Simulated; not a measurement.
**TaGe+ (triplet): from a generated start to a stationary point**

The runs use an electronic-structure code, Gaussian basis; UKS PBE0/def2-TZVP.

## 1. Starting geometry

2 atoms, charge 1, spin multiplicity 3.

Atoms are counted from 1 here; the program's logs count them from 0.

Bond lengths: Ta1–Ge2 2.650 Å.

Geometry (Å):

```xyz
2

Ta    0.0000    0.0000    0.0000
Ge    0.0000    0.0000    2.6500
```

The start is set by covalent radii. Sticks and bond lists go by distance. No spin-orbit coupling is included. Elements past krypton take def2 core potentials.  

## 2. The run

in.yaml reads:

```yaml
crystal:
  periodic: [false, false, false]
  atoms:
    - {symbol: Ta, position_ang: [0.000000, 0.000000, 0.000000]}
    - {symbol: Ge, position_ang: [0.000000, 0.000000, 2.650000]}
basis:
  gaussian: {orbitals: def2-TZVP}
total_charge: 1
magnetization: {spin_polarized: true, initial_magnetization: 2}
hamiltonian: {xc: pbe0}
relax: {f_tol: 0.004, max_steps: 80}
```

Command:

```
> dft run in.yaml --threads 1 --pin off --events-out ev --progress --plain --max-ram 2176MiB
```

**Question.** How long does this run take on 1 thread of Arm Neoverse V1, shared host, and how much memory does it need?

About 5.2 min, with a peak of 0.27 GiB.
